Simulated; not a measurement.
# BeSn: the cost of one run

Program: an electronic-structure code. Level of theory: DFT PBEsol, scalar-relativistic, plane waves, PAW. These are calculated values, not measurements.

## Step 1: The structure to begin with

Symmetry: P-3m1, No. 164, trigonal system. The conventional cell has a = 3.336 Å, b = 3.336 Å, c = 10.492 Å, α = 90.00°, β = 90.00°, γ = 120.00°. Mg (site symmetry 3m) is surrounded by 9 Mg at 3.16 to 3.34 Å and 3 Sn at 3.17 Å. Sn (site symmetry 3m) has 3 Mg at 3.17 Å and 9 Sn at 3.34 to 3.52 Å as nearest neighbours.

Coordinates:

```cif
data_structure
_symmetry_space_group_name_H-M 'P-3m1'
_symmetry_Int_Tables_number 164
_cell_length_a 3.3359
_cell_length_b 3.3359
_cell_length_c 10.4920
_cell_angle_alpha 90.000
_cell_angle_beta 90.000
_cell_angle_gamma 120.000
_cell_volume 101.12
loop_
_atom_site_label
_atom_site_type_symbol
_atom_site_symmetry_multiplicity
_atom_site_Wyckoff_symbol
_atom_site_fract_x
_atom_site_fract_y
_atom_site_fract_z
_atom_site_occupancy
Mg1 Mg 2 d 0.66667 0.33333 0.88069 1
Sn1 Sn 2 d 0.33333 0.66667 0.64021 1
```

The structure comes from the Materials Project (structure only).

## Step 2: Substitution of an element, cell strained: Mg → Be, first probe

Against the listed cell: Be takes all sites of Mg, and lengths are scaled by 0.904 as a first guess of the size; strain xx, yy, zz, yz, xz, xy = -0.5, -0.5, -0.5, +0.0, +0.0, +0.0 %.

Contents of input.yaml:

```yaml
crystal:
  lattice:
    - [2.9991330373, 0.0, 0.0]
    - [-1.4995665187, 2.5973253996, 0.0]
    - [0.0, 0.0, 9.4327977448]
  atoms:
    - { symbol: Be, position: [0.66666667, 0.33333333, 0.880686] }
    - { symbol: Be, position: [0.33333333, 0.66666667, 0.119314] }
    - { symbol: Sn, position: [0.33333333, 0.66666667, 0.640214] }
    - { symbol: Sn, position: [0.66666667, 0.33333333, 0.359786] }
basis:
  ecutwfc: 420
kpoints:
  mp_grid: { grid: [9, 9, 2] }
hamiltonian:
  xc: pbesol
scf:
  occupations: { method: gaussian, width: 0.1 }
output:
  forces: true
  stress: true
  eigenvalues: true
```

Run with:

```console
dft run input.yaml --threads 1 --pin off --max-ram 1331MiB --backend cpu --events-out ev --progress --plain --runs-dir out
```

**Question.** How long does this run take on 1 thread of an x86-64 CPU, shared host, and how much memory does it need?

About 4.5 s, with a peak of 0.36 GiB.
